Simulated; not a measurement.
# AlGeO (doublet): from a generated start to a stationary point

Method: UKS PBE0/def2-TZVP; program: unnamed code, Gaussian basis.

**1. The system as given**

3 atoms, charge 0, spin multiplicity 2.

Atoms are counted from 1 here; the program's logs count them from 0.

Bond lengths: Al1–O2 1.675 Å, O2–Ge3 1.797 Å. Angles: Al1–O2–Ge3 180.0°.

The start was built by rule and, where that kept it together, relaxed with GFN2-xTB. Sticks and bond lists go by distance. No spin-orbit coupling is included. 

**2. The run**

File in.yaml:

```yaml
crystal:
  periodic: [false, false, false]
  atoms:
    - {symbol: Al, position_ang: [0.000000, 0.000000, -1.715744]}
    - {symbol: O, position_ang: [0.000000, 0.000000, -0.040484]}
    - {symbol: Ge, position_ang: [0.000000, 0.000000, 1.756227]}
basis:
  gaussian: {orbitals: def2-TZVP}
magnetization: {spin_polarized: true, initial_magnetization: 1}
hamiltonian: {xc: pbe0}
relax: {f_tol: 0.004, max_steps: 80}
```

Started as:

```
dft run in.yaml --threads 1 --pin off --events-out ev --progress --plain --max-ram 2176MiB
```

**Question.** How long does this run take on 1 thread of Arm Neoverse V1, shared host, and how much memory does it need?

About 28 s, with a peak of 0.27 GiB.
